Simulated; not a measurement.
# Al2InN3: a trial structure relaxed, part 2 of 4

Where does this trial cell of Al2InN3 go when cell and atoms are let free?

DFT PBE, scalar-relativistic, plane waves, PAW.

## Step 4: Coarse relaxation

Input file input.yaml:

```yaml
crystal:
  lattice:
    - [6.17038183, 0.0, 0.0]
    - [-3.08519091, 5.34370741, 0.0]
    - [0.0, 0.0, 4.6885802]
  atoms:
    - { symbol: Al, position: [0.33333333, 0.66666667, 0.34362277] }
    - { symbol: Al, position: [0.66666667, 0.33333333, 0.65637723] }
    - { symbol: In, position: [0.0, 0.0, 0.5] }
    - { symbol: "N", position: [0.33333333, 0.66666667, 0.79272584], spin: 1.0 }
    - { symbol: "N", position: [0.66666667, 0.33333333, 0.20727416], spin: 1.0 }
    - { symbol: "N", position: [0.0, 0.0, 0.0], spin: 1.0 }
basis:
  ecutwfc: 420
kpoints:
  mp_grid: { grid: [3, 3, 4] }
hamiltonian:
  xc: pbe
scf:
  occupations: { method: gaussian, width: 0.1 }
  lower_state_search: "off"
output:
  forces: true
  stress: true
  eigenvalues: true
  populations: true
magnetization:
  spin_polarized: true
relax:
  adjacent_minimum: "off"
  f_tol: 0.04
  max_steps: 70
  cell: { stress_tol: 0.4 }
```

On the command line:

```console
$ dft run input.yaml --threads 1 --pin off --max-ram 2560MiB --backend cpu --events-out ev --progress --plain --runs-dir out
```

Log:

```text
Warning: RAYON_NUM_THREADS=1 ignored (pool sized by the plan → 1); use --threads N
Engine: dft, x86_64-unknown-linux-gnu
Pseudopotentials: kind: paw
Pseudopotential: Al, paw, valence charge 3, recommended cutoff 420 eV (normal), Al.paw
Pseudopotential: In, paw, valence charge 13, recommended cutoff 420 eV (normal), In.paw
Pseudopotential: N, paw, valence charge 5, recommended cutoff 420 eV (normal), N.paw
Functional definition: PBE
  parameter kappa = 0.804
  parameter beta = 0.06672455060314922
  exchange = pbe_x(kappa = kappa, mu = beta*pi^2/3)
  correlation = pbe_c(beta = beta)
Crystal: 6 atoms, lattice volume = 154.595 Å³
Basis set: ecut = 420 eV, 3009 PW (Γ), exchange–correlation on 90×90×64 points (8 copies of the dense FFT grid, shifted against one another)
Bands: 25, of which v1, the nominal top of the filled ones, is band 17 counted from 1 (16 counted from 0)
Symmetry: 12 space group operations
Space group: P-3m1 (ITA 164), of the structure as read, at distance tolerance 5.4e-5 Å
Magnetic group: BNS 164.85 (UNI 1315), of the structure as read, at distance tolerance 5.4e-5 Å
k-points: 10 of 36
Non-local potential: Al, projectors of the file, l = 0: 2, l = 1: 2, l = 2: 1
Non-local potential: In, projectors of the file, l = 0: 2, l = 1: 2, l = 2: 2, l = 3: 2
Non-local potential: N, projectors of the file, l = 0: 2, l = 1: 2, l = 2: 1
PAW form: soft (Blöchl's): semilocal exchange-correlation on the pseudo side does not see the compensation charge
PAW one-centre angular grid: Al, 110 points (default); XC on 64 Gauss nodes
PAW one-centre angular grid: In, 590 points (default); XC on 64 Gauss nodes
PAW one-centre angular grid: N, 110 points (default); XC on 64 Gauss nodes
Initial density: superposition of atomic densities (chi_scale 0.1, normalization cell, long waves kept (reshape's long-wave potential 0.08 eV rms))
Starting moments: Σ|m| = 3 μB on 3 of 6 sites
Initial wavefunctions: pseudopotential atomic-orbital guess
Functional: x = pbe(κ = 0.804, μ = 0.2195149727645171), c = pbe(β = 0.06672455060314922)
SCF iter   1: F=—  HF=-7813.403429 eV  |F-HF|=—  |Δ(HF+E_count)|=         —  Δρ=1.95e-2 (↑1.95e-2 ↓1.81e-2)  dr2=3.61e0  dr2_m=1.20e-1  M=2.500 μB ∫|m|=2.897 μB  β_m=0.30  ethr=3.10e-3  ⟨swp⟩=6.4  Hψ=2378  notcnv=0  defer=1
preconditioner: auto → Resta (q_TF=auto, 2.120 Å⁻¹)  ε∞=3.7  [insulator: Δε(μ)=0.101 eV  Ē_g=10.527 eV  σ=0.100 eV  W_gap=0.52  n_scr=26 (ndim 8)  ℏωp=17.4 eV  f_vac=0.000  D(μ)=3.57/eV (n_scr^D=26)  ε∞_Penn≈3.7]
spin=Collinear: Resta preconditioning applied to the charge; magnetization (m = ρ↑ − ρ↓) channel mixes plain (no charge-response kernel on spin).
SCF iter   2: F=—  HF=-7812.990117 eV  |F-HF|=—  |Δ(HF+E_count)|=   4.13e-1  Δρ=2.48e-2 (↑1.33e-2 ↓2.48e-2)  dr2=2.34e0  dr2_m=2.32e-1  M=2.479 μB ∫|m|=3.039 μB  β_m=0.30  ethr=3.10e-3  ⟨swp⟩=3.0  Hψ=1058  notcnv=0  defer=27
preconditioner: auto → Kerker (q_TF=auto, 2.120 Å⁻¹)  [metal: Δε(μ)=0.045 eV  Ē_g=10.210 eV  σ=0.100 eV  W_gap=0.24  n_scr=26 (ndim 8)  ℏωp=17.4 eV  f_vac=0.000  D(μ)=4.36/eV (n_scr^D=26)]
spin=Collinear: Kerker preconditioning applied to the charge; magnetization (m = ρ↑ − ρ↓) channel mixes plain (no charge-response kernel on spin).
SCF iter   3: F=—  HF=-7812.891613 eV  |F-HF|=—  |Δ(HF+E_count)|=   9.85e-2  Δρ=1.32e-2 (↑1.32e-2 ↓1.20e-2)  dr2=1.32e0  dr2_m=5.40e-2  M=2.501 μB ∫|m|=3.066 μB  β_m=0.30  ethr=3.10e-3  ⟨swp⟩=2.2  Hψ=728  notcnv=0  defer=27
SCF iter   4: F=—  HF=-7812.739499 eV  |F-HF|=—  |Δ(HF+E_count)|=   1.52e-1  Δρ=8.26e-3 (↑7.92e-3 ↓8.26e-3)  dr2=8.84e-2  dr2_m=7.55e-2  M=2.488 μB ∫|m|=3.121 μB  β_m=0.30  ethr=3.10e-3  ⟨swp⟩=2.0  Hψ=688  notcnv=0  defer=27
SCF iter   5: F=—  HF=-7812.754259 eV  |F-HF|=—  |Δ(HF+E_count)|=   1.48e-2  Δρ=7.53e-3 (↑6.08e-3 ↓7.53e-3)  dr2=5.79e-2  dr2_m=6.16e-2  M=2.504 μB ∫|m|=3.151 μB  β_m=0.30  ethr=2.60e-4  ⟨swp⟩=2.7  Hψ=903  notcnv=0  defer=25
SCF iter   6: F=—  HF=-7812.773291 eV  |F-HF|=—  |Δ(HF+E_count)|=   1.90e-2  Δρ=5.61e-3 (↑5.61e-3 ↓3.96e-3)  dr2=2.22e-2  dr2_m=3.00e-2  M=2.519 μB ∫|m|=3.182 μB  β_m=0.30  ethr=1.70e-4  ⟨swp⟩=2.2  Hψ=777  notcnv=0  defer=25
SCF iter   7: F=—  HF=-7812.786026 eV  |F-HF|=—  |Δ(HF+E_count)|=   1.27e-2  Δρ=5.83e-3 (↑3.87e-3 ↓5.83e-3)  dr2=2.53e-2  dr2_m=3.24e-2  M=2.546 μB ∫|m|=3.212 μB  β_m=0.30  ethr=6.52e-5  ⟨swp⟩=1.4  Hψ=570  notcnv=0  defer=25
SCF iter   8: F=—  HF=-7812.795915 eV  |F-HF|=—  |Δ(HF+E_count)|=   9.89e-3  Δρ=3.58e-3 (↑3.58e-3 ↓3.20e-3)  dr2=1.83e-3  dr2_m=1.61e-2  M=2.538 μB ∫|m|=3.223 μB  β_m=0.30  ethr=6.52e-5  ⟨swp⟩=1.6  Hψ=582  notcnv=0  defer=25
SCF iter   9: F=—  HF=-7812.802757 eV  |F-HF|=—  |Δ(HF+E_count)|=   6.84e-3  Δρ=3.91e-3 (↑2.72e-3 ↓3.91e-3)  dr2=7.18e-3  dr2_m=1.54e-2  M=2.552 μB ∫|m|=3.240 μB  β_m=0.30  ethr=5.39e-6  ⟨swp⟩=2.0  Hψ=746  notcnv=0  defer=25
SCF iter  10: F=—  HF=-7812.809012 eV  |F-HF|=—  |Δ(HF+E_count)|=   6.26e-3  Δρ=3.02e-3 (↑3.02e-3 ↓1.45e-3)  dr2=2.07e-2  dr2_m=5.79e-3  M=2.539 μB ∫|m|=3.242 μB  β_m=0.30  ethr=5.39e-6  ⟨swp⟩=2.1  Hψ=755  notcnv=0  defer=25
SCF iter  11: F=—  HF=-7812.810346 eV  |F-HF|=—  |Δ(HF+E_count)|=   1.33e-3  Δρ=2.96e-3 (↑2.05e-3 ↓2.96e-3)  dr2=4.34e-3  dr2_m=8.80e-3  M=2.559 μB ∫|m|=3.259 μB  β_m=0.30  ethr=5.39e-6  ⟨swp⟩=2.4  Hψ=768  notcnv=0  defer=25
SCF iter  12: F=—  HF=-7812.813075 eV  |F-HF|=—  |Δ(HF+E_count)|=   2.73e-3  Δρ=2.24e-3 (↑1.80e-3 ↓2.24e-3)  dr2=1.19e-3  dr2_m=5.74e-3  M=2.560 μB ∫|m|=3.264 μB  β_m=0.30  ethr=5.39e-6  ⟨swp⟩=1.5  Hψ=604  notcnv=0  defer=25
SCF iter  13: F=—  HF=-7812.814951 eV  |F-HF|=—  |Δ(HF+E_count)|=   1.88e-3  Δρ=1.74e-3 (↑1.55e-3 ↓1.74e-3)  dr2=2.18e-4  dr2_m=3.83e-3  M=2.560 μB ∫|m|=3.268 μB  β_m=0.30  ethr=3.50e-6  ⟨swp⟩=1.7  Hψ=580  notcnv=0  defer=25
Mixer restart at iter 13: flushing history
spin-set hold released at iteration 13 (site moments contracting): the magnetisation degrees of freedom join the quasi-Newton model from the next iteration; the mixer history was flushed
SCF iter  14: F=—  HF=-7812.816314 eV  |F-HF|=—  |Δ(HF+E_count)|=   1.36e-3  Δρ=1.66e-3 (↑1.29e-3 ↓1.66e-3)  dr2=7.91e-4  dr2_m=3.06e-3  M=2.564 μB ∫|m|=3.273 μB  β_m=0.65  ethr=6.42e-7  ⟨swp⟩=2.1  Hψ=736  notcnv=0  defer=25
SCF iter  15: F=—  HF=-7812.818384 eV  |F-HF|=—  |Δ(HF+E_count)|=   2.07e-3  Δρ=1.02e-3 (↑1.02e-3 ↓9.13e-4)  dr2=3.66e-4  dr2_m=1.24e-3  M=2.567 μB ∫|m|=3.278 μB  β_m=0.58  ethr=6.42e-7  ⟨swp⟩=2.1  Hψ=814  notcnv=0  defer=25
SCF iter  16: F=—  HF=-7812.819800 eV  |F-HF|=—  |Δ(HF+E_count)|=   1.42e-3  Δρ=1.04e-3 (↑2.06e-4 ↓1.04e-3)  dr2=3.65e-3  dr2_m=4.87e-4  M=2.567 μB ∫|m|=3.276 μB  β_m=0.43  ethr=6.42e-7  ⟨swp⟩=2.0  Hψ=795  notcnv=0  defer=25  recentre
SCF iter  17: F=—  HF=-7812.819429 eV  |F-HF|=—  |Δ(HF+E_count)|=   3.70e-4  Δρ=5.39e-4 (↑4.39e-4 ↓5.39e-4)  dr2=1.74e-4  dr2_m=3.30e-4  M=2.562 μB ∫|m|=3.267 μB  β_m=0.64  ethr=6.42e-7  ⟨swp⟩=2.0  Hψ=720  notcnv=0  defer=25
SCF iter  18: F=—  HF=-7812.819796 eV  |F-HF|=—  |Δ(HF+E_count)|=   3.67e-4  Δρ=1.67e-4 (↑8.72e-5 ↓1.67e-4)  dr2=6.79e-5  dr2_m=1.66e-5  M=2.557 μB ∫|m|=3.258 μB  β_m=0.82  ethr=5.11e-7  ⟨swp⟩=2.1  Hψ=807  notcnv=0  defer=25
SCF iter  19: F=—  HF=-7812.819792 eV  |F-HF|=—  |Δ(HF+E_count)|=   4.58e-6  Δρ=7.60e-5 (↑6.05e-5 ↓7.60e-5)  dr2=1.59e-5  dr2_m=4.58e-6  M=2.554 μB ∫|m|=3.252 μB  β_m=0.91  ethr=2.00e-7  ⟨swp⟩=2.0  Hψ=690  notcnv=0  defer=25
SCF iter  20: F=—  HF=-7812.819797 eV  |F-HF|=—  |Δ(HF+E_count)|=   5.59e-6  Δρ=1.85e-5 (↑1.16e-5 ↓1.85e-5)  dr2=1.08e-6  dr2_m=2.16e-7  M=2.552 μB ∫|m|=3.247 μB  β_m=0.96  ethr=4.69e-8  ⟨swp⟩=2.0  Hψ=692  notcnv=0  defer=25
SCF iter  21: F=—  HF=-7812.819798 eV  |F-HF|=—  |Δ(HF+E_count)|=   4.34e-7  Δρ=5.78e-6 (↑4.16e-6 ↓5.78e-6)  dr2=1.16e-7  dr2_m=2.21e-8  M=2.551 μB ∫|m|=3.245 μB  β_m=0.98  ethr=3.19e-9  ⟨swp⟩=2.0  Hψ=698  notcnv=0  defer=25
SCF iter  22: F=-7812.819798 eV  HF=-7812.819798 eV  |F-HF|=1.72e-9  |Δ(HF+E_count)|=   5.37e-8  Δρ=1.99e-6 (↑8.18e-7 ↓1.99e-6)  dr2=1.63e-8  dr2_m=1.47e-9  M=2.551 μB ∫|m|=3.245 μB  ethr=2.94e-10  ⟨swp⟩=10.6  Hψ=2010  notcnv=0
SCF 1 converged in 22 iterations: F = -7812.819798 eV  dr2 = 1.63e-8
relax step   1: F+E_penalty+E_count = -7812.81979788 eV  Δ(F+E_penalty+E_count) = +0.000e0 eV  max|allowed force component| = 1.421e0 eV/Å  Δτ_max = 0.0000 Å  P = -13.350 GPa  Ω = 154.595 Å³  (22 SCF iters, dr2 threshold 1.00e-7 eV, accepted)
[... from here on, the SCF cycles and remarks between the steps are left out ...]
relax step   2: F+E_penalty+E_count = -7814.39478571 eV  Δ(F+E_penalty+E_count) = -1.575e0 eV  max|allowed force component| = 1.121e0 eV/Å  Δτ_max = 0.0255 Å  P = -14.316 GPa  Ω = 142.953 Å³  energy of the carried Pulay correction = +1.403e-2 eV  (14 SCF iters, dr2 threshold 6.00e-7 eV, accepted)
relax step   3: F+E_penalty+E_count = -7816.04873509 eV  Δ(F+E_penalty+E_count) = -1.654e0 eV  max|allowed force component| = 6.106e-1 eV/Å  Δτ_max = 0.0514 Å  P = -14.825 GPa  Ω = 131.662 Å³  energy of the carried Pulay correction = +2.872e-2 eV  (10 SCF iters, dr2 threshold 6.00e-7 eV, accepted)
relax step   4: F+E_penalty+E_count = -7818.02953569 eV  Δ(F+E_penalty+E_count) = -1.981e0 eV  max|allowed force component| = 9.092e-1 eV/Å  Δτ_max = 0.0836 Å  P = -17.597 GPa  Ω = 119.645 Å³  energy of the carried Pulay correction = +4.570e-2 eV  (14 SCF iters, dr2 threshold 6.00e-7 eV, accepted)
relax step   5: F+E_penalty+E_count = -7820.00668847 eV  Δ(F+E_penalty+E_count) = -1.977e0 eV  max|allowed force component| = 1.436e0 eV/Å  Δτ_max = 0.1532 Å  P = -11.220 GPa  Ω = 106.653 Å³  energy of the carried Pulay correction = +6.581e-2 eV  (12 SCF iters, dr2 threshold 6.00e-7 eV, accepted)
relax step   6: F+E_penalty+E_count = -7820.55956783 eV  Δ(F+E_penalty+E_count) = -5.529e-1 eV  max|allowed force component| = 2.362e0 eV/Å  Δτ_max = 0.1735 Å  P = +4.597 GPa  Ω = 96.344 Å³  energy of the carried Pulay correction = +8.325e-2 eV  (11 SCF iters, dr2 threshold 6.00e-7 eV, accepted)
relax step   7: F+E_penalty+E_count = -7820.99638133 eV  Δ(F+E_penalty+E_count) = -4.368e-1 eV  max|allowed force component| = 8.641e-1 eV/Å  Δτ_max = 0.1940 Å  P = -2.929 GPa  Ω = 96.498 Å³  energy of the carried Pulay correction = +8.298e-2 eV  (11 SCF iters, dr2 threshold 6.00e-7 eV, accepted)
relax step   8: F+E_penalty+E_count = -7821.31022061 eV  Δ(F+E_penalty+E_count) = -3.138e-1 eV  max|allowed force component| = 3.453e-1 eV/Å  Δτ_max = 0.1946 Å  P = -1.316 GPa  Ω = 89.155 Å³  energy of the carried Pulay correction = +9.627e-2 eV  (11 SCF iters, dr2 threshold 6.00e-7 eV, accepted)
relax step   9: F+E_penalty+E_count = -7821.54047257 eV  Δ(F+E_penalty+E_count) = -2.303e-1 eV  max|allowed force component| = 3.552e-1 eV/Å  Δτ_max = 0.0468 Å  P = -0.008 GPa  Ω = 80.232 Å³  energy of the carried Pulay correction = +1.135e-1 eV  (9 SCF iters, dr2 threshold 6.00e-7 eV, accepted)
relax step  10: F+E_penalty+E_count = -7821.60436762 eV  Δ(F+E_penalty+E_count) = -6.390e-2 eV  max|allowed force component| = 1.639e-1 eV/Å  Δτ_max = 0.0261 Å  P = +3.461 GPa  Ω = 72.007 Å³  energy of the carried Pulay correction = +1.305e-1 eV  (9 SCF iters, dr2 threshold 6.00e-7 eV, accepted)
relax step  11: F+E_penalty+E_count = -7821.61652043 eV  Δ(F+E_penalty+E_count) = -1.215e-2 eV  max|allowed force component| = 8.766e-2 eV/Å  Δτ_max = 0.0119 Å  P = -1.298 GPa  Ω = 75.037 Å³  energy of the carried Pulay correction = +1.241e-1 eV  (9 SCF iters, dr2 threshold 6.00e-7 eV, accepted)
relax step  12: F+E_penalty+E_count = -7821.62045246 eV  Δ(F+E_penalty+E_count) = -3.932e-3 eV  max|allowed force component| = 1.959e-2 eV/Å  Δτ_max = 0.0120 Å  P = -0.069 GPa  Ω = 74.761 Å³  energy of the carried Pulay correction = +1.247e-1 eV  (9 SCF iters, dr2 threshold 6.00e-7 eV, accepted)
relax step  13: F+E_penalty+E_count = -7821.60032775 eV  Δ(F+E_penalty+E_count) = +2.012e-2 eV  max|allowed force component| = 2.094e-2 eV/Å  Δτ_max = 0.0000 Å  P = -0.363 GPa  Ω = 74.761 Å³  stress off target by 4.28e-1 GPa  SCF on the basis re-selected at this cell (its energy is not comparable with the rows above)  (6 SCF iters)
relax step  14: F+E_penalty+E_count = -7821.60225704 eV  Δ(F+E_penalty+E_count) = -1.929e-3 eV  max|allowed force component| = 5.866e-3 eV/Å  Δτ_max = 0.0042 Å  P = +0.026 GPa  Ω = 74.285 Å³  energy of the carried Pulay correction = +1.401e-3 eV  (8 SCF iters, dr2 threshold 4.58e-7 eV, accepted)
relax step  15: F+E_penalty+E_count = -7821.60093296 eV  Δ(F+E_penalty+E_count) = +1.324e-3 eV  max|allowed force component| = 5.818e-3 eV/Å  Δτ_max = 0.0000 Å  P = +0.002 GPa  Ω = 74.285 Å³  stress off target by 3.38e-2 GPa  SCF on the basis re-selected at this cell (its energy is not comparable with the rows above)  (4 SCF iters)
basis re-selected at this cell: Δ(F+E_penalty+E_count) = +1.324e-3 eV, ΔP = -0.024 GPa vs the last step (what re-selecting the basis moved, of the pressure what is left beyond the Pulay correction that the steps carried, after the strain that the cell walked since its last selection, with what the two solves' SCF thresholds leave and, on support functions, any second-order correction that the steps lacked; it is no measure of the basis error at this ecutwfc). The dense FFT grid was sized anew with the basis: this SCF ran on 32×32×27 points, the steps before it on 36×36×27, so part of this shift can come from that change (see relax.cell in the input reference). This SCF's stress stands 3.38e-2 GPa from its target on what of the cell is left free (relax.cell.stress_tol is 4.00e-1 GPa) and its largest allowed force component is 5.82e-3 eV/Å (relax.f_tol is 4.00e-2 eV/Å): within both
SCF converged after 4 iterations
Magnetization: 0.0000 μB (17.0000 up, 17.0000 down)
Absolute magnetization: 0.0000 μB (∫|ρ↑−ρ↓|, with the PAW one-centre terms)
Spin contamination: 0.0000 ħ² per cell (⟨S²⟩ above its minimum at these occupations)
Per-site moments (μB) at R_I (Å): [(-1.569242402935863e-7, 0.7672016536468762), (-1.5692424030131702e-7, 0.7672016536468766), (-2.115424807926962e-8, 0.775163679860814), (2.2652930195916673e-6, 0.7672016536468762), (2.2652930195839177e-6, 0.7672016536468766), (2.270372175611905e-6, 0.775163679860814)]
Free energy (F): -7821.600933 eV
Harris-Foulkes:  -7821.600933 eV  (|F-HF|=1.02e-10)
Internal energy: -7821.594547 eV  (E = F + TS)
E sigma→0 (E₀):  -7821.597740 eV
Entropy (-TS):   -0.006386 eV (-1.064 meV/atom)
Fermi energy:    9.333307 eV
--- Per-component energies (eV) ---
  E_band       = 27.689521
  E_kinetic    = 679.403715
  E_local      = -1886.250682  (includes V_loc(G=0)·N_el)
  E_nonlocal   = 525.550813
  E_hartree    = 731.929364
  E_xc         = -473.953665
  E_vxc        = -385.270270  (∫ρ·V_xc dr)
  E_paw        = -5472.082268  (= ΣΔE_a)
  E_vpaw       = -369.603200  (= ΣTr[D̂ρ^β])
  E_aug_tail   = 0.000296  (compensation charges beyond the density's cutoff)
  E_ewald      = -1926.192121
  E_smearing   = -0.006386  (= −TS)
  E_closure    = 0.000000  (closes the sum)
  Σ components = -7821.600933   (vs F -7821.600933, Δ=0.00e0)
--- Forces (eV/Å), atoms counted from 1 ---
  atom   1  Al     0.00000000    -0.00000000     0.00440520
  atom   2  Al    -0.00000000     0.00000000    -0.00440520
  atom   3  In    -0.00000000     0.00000000     0.00000000
  atom   4  N     -0.00000000     0.00000000    -0.00581807
  atom   5  N      0.00000000    -0.00000000     0.00581807
  atom   6  N     -0.00000000     0.00000000     0.00000000
  max |Σ_I F_I| component: 2.60e-18 eV/Å
--- Stress (GPa, compression-positive) ---
       -0.014506       0.000000      -0.000000
        0.000000      -0.014506       0.000000
       -0.000000       0.000000       0.033767
  P = ⅓ Tr σ = 0.0016 GPa (0.016 kbar)
--- Band table (eV; the first three rows and the last of 20) ---
  k-point 0 ↑: bands = ["-7.9777", "-5.7560", "-5.2024", "-5.2024", "-5.0727", "-5.0727", "-3.7266", "-1.4515", "4.6072", "4.6971", "5.0728", "5.0728", "5.5140", "5.5140", "6.0083", "8.7784", "9.2696", "9.2696", "11.6736", "12.2532", "14.4765", "14.4765", "14.7079", "14.7079", "18.7071"]
  k-point 1 ↑: bands = ["-7.3378", "-5.5127", "-5.2125", "-5.2125", "-5.1452", "-5.1452", "-3.7649", "-2.5308", "2.9502", "4.2291", "5.3227", "5.7356", "5.7356", "5.9270", "5.9270", "8.7492", "8.7492", "10.9613", "11.7770", "11.7770", "13.1031", "14.2145", "16.0376", "16.0376", "16.6070"]
  k-point 2 ↑: bands = ["-6.1035", "-5.2664", "-5.2664", "-5.1704", "-5.1704", "-5.0971", "-4.7831", "-3.4057", "2.7032", "2.8226", "5.0897", "6.5144", "6.5144", "7.0423", "7.0423", "7.5959", "7.5959", "10.1535", "10.1535", "12.6589", "14.1900", "15.7520", "15.7520", "16.2583", "16.2583"]
  k-point 9 ↓: bands = ["-6.0685", "-5.3144", "-5.3144", "-5.2598", "-5.2598", "-4.6606", "-4.0252", "-4.0252", "2.0157", "2.4061", "2.4061", "7.2285", "7.2285", "7.4424", "7.8299", "7.8711", "7.8711", "12.6567", "12.7968", "12.7968", "13.7889", "13.7889", "15.5343", "18.0706", "18.1711"]
--- Relaxed structure (13 steps of the walk, 13 accepted, 2 SCFs on fresh bases) ---
  F+E_penalty+E_count = -7821.60093296 eV   max|allowed force component| = 5.818e-3 eV/Å   (the final SCF, on the basis selected at the relaxed cell)
  cell:  # Å, volume = 74.2853 Å³
    - [4.777341087295175, -2.2350309840741645e-9, -8.388091205493174e-17]
    - [-2.3886705417119938, 4.137298745258309, -8.388091205493167e-17]
    - [-6.373712272388058e-17, -1.1039593476673884e-16, 3.758369356900917]
  atoms:
    - { symbol: Al, position: [0.33333333333333337, 0.6666666666666667, 0.16579993345994087] }
    - { symbol: Al, position: [0.6666666666666666, 0.3333333333333333, 0.8342000665400593] }
    - { symbol: In, position: [-1.5407439555097887e-33, 1.5407439555097887e-33, 0.5000000000000001] }
    - { symbol: N, position: [0.33333333333333337, 0.6666666666666667, 0.6709356399054283] }
    - { symbol: N, position: [0.6666666666666666, 0.3333333333333333, 0.32906436009457213] }
    - { symbol: N, position: [1.1059256292631782e-34, 1.6546595051454834e-34, 8.016430072547512e-19] }
--- Löwdin populations: 6 sites ---
  site symbol       q [e]    m [muB]
     0     Al      2.0115    -0.0000
     1     Al      2.0115    -0.0000
     2     In     12.0559    -0.0000
     3      N      5.9031     0.0000
     4      N      5.9031     0.0000
     5      N      5.8645     0.0000
  spilling = 0.007364 (of n_electrons = 34.000000)
```

Wall time 2.2 min (1 thread of AMD EPYC (Zen 3), shared host); peak memory 0.48 GiB.

Step by step:

```
step  E - E(step 1) (eV/cell)  largest force component (eV/Å)  pressure (GPa)  volume (Å³)
   1                   0.0000                          1.4207          -13.35       154.60
   2                  -1.5750                          1.1215          -14.32       142.95
   3                  -3.2289                          0.6106          -14.82       131.66
   4                  -5.2097                          0.9092          -17.60       119.65
   5                  -7.1869                          1.4355          -11.22       106.65
   6                  -7.7398                          2.3619            4.60        96.34
   7                  -8.1766                          0.8641           -2.93        96.50
   8                  -8.4904                          0.3453           -1.32        89.16
   9                  -8.7207                          0.3552           -0.01        80.23
  10                  -8.7846                          0.1639            3.46        72.01
  11                  -8.7967                          0.0877           -1.30        75.04
  12                  -8.8007                          0.0196           -0.07        74.76
  13                  -8.7805                          0.0209           -0.36        74.76
  14                  -8.7825                          0.0059            0.03        74.29
  15                  -8.7811                          0.0058            0.00        74.29
```

Step 1 is the start. Steps 13, 15 each repeat the geometry before them on a plane-wave basis chosen anew, so the energy can jump there without any move.

|  | before | after | change |
| --- | --- | --- | --- |
| a (Å) | 6.170 | 4.777 | -22.6 % |
| b (Å) | 6.170 | 4.777 | -22.6 % |
| c (Å) | 4.689 | 3.758 | -19.8 % |
| volume (Å³/atom) | 25.77 | 12.38 | -51.9 % |
| shortest distance (Å) | 2.106 | 1.860 | -11.7 % |
| space group (0.01 Å) | P-3m1 | P-3m1 | same |

The run keeps the 12 symmetry operations of the start, so it could not have lowered the symmetry.

Per atom:

| atom | Löwdin electrons |
| --- | --- |
| Al1 | 2.01 |
| Al2 | 2.01 |
| In3 | 12.06 |
| N4 | 5.90 |
| N5 | 5.90 |
| N6 | 5.86 |

The Löwdin counts miss 0.25 of the 34 electrons, which the atomic orbitals do not span, so they are no charges.

[end of part 2 of 4]
